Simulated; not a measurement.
# CHOSbSe, SMILES O=[C]1[Se][SbH]1: vertical energies of changing the electron count

With the Python package of the program (0.2.0).

The cells in order, each with its output:

**Cell 1**
```python
import dft
```

**Cell 2**
```python
def energy(molecule, charge=0, unpaired=0):
    calc = (
        molecule.calculation()
        .basis(gaussian='def2-SVPD')
        .functional('r2SCAN')
    )
    if charge:
        calc = calc.charge(charge)
    if unpaired:
        calc = calc.spin('collinear', total=unpaired)
    return calc.run().report['free_energy_ev']
```

**Cell 3**
```python
GEOMETRY = '''
O     1.07330   -1.72940    0.79230
C     0.21380   -0.83140    0.45910
Se   -1.59340   -0.38200   -0.38340
Sb   -0.20670    1.38920    0.32360
H     0.56290    1.47990   -1.23300
'''
```

**Cell 4**
```python
molecule = dft.Crystal.molecule()
for line in GEOMETRY.strip().splitlines():
    symbol, *xyz = line.split()
    molecule = molecule.atom(symbol, [float(v) for v in xyz])
```

**Cell 5**
```python
# total-energy differences at one geometry
parent = energy(molecule, 0, 0)
cation = energy(molecule, 1, 1)
print(f'E(N)   = {parent:.5f} eV')
print(f'E(N-1) = {cation:.5f} eV  (1 unpaired)')
print(f'vertical ionisation energy {cation - parent:.3f} eV')
anion = energy(molecule, -1, 1)
print(f'E(N+1) = {anion:.5f} eV  (1 unpaired)')
print(f'vertical electron affinity {parent - anion:.3f} eV' + ('' if anion < parent else ' (unbound in this basis)'))
print(f'fundamental gap IP - EA = {cation + anion - 2 * parent:.3f} eV')
```
Output:
```text
E(N)   = -74976.54949 eV
E(N-1) = -74967.84333 eV  (1 unpaired)
vertical ionisation energy 8.706 eV
E(N+1) = -74977.37963 eV  (1 unpaired)
vertical electron affinity 0.830 eV
fundamental gap IP - EA = 7.876 eV
```

At this unrelaxed geometry removing an electron costs 8.71 eV and adding one releases 0.83 eV.

Notes:
- Total energies depend on the basis set; only differences at equal settings carry meaning.
- The geometry is a force-field or estimated start, not a minimum of this method, and the basis set is short of its limit. All parts are taken at fixed geometry, without zero-point energy. At an unrelaxed start these energies can be a whole eV from those at the minimum, and a small affinity can change sign.
- def2 sets replace the cores of elements past krypton by effective core potentials.
- Hardware and time: 2.1 min on 1 thread of Arm Neoverse N1, with other jobs on the host, peak memory 0.34 GiB.
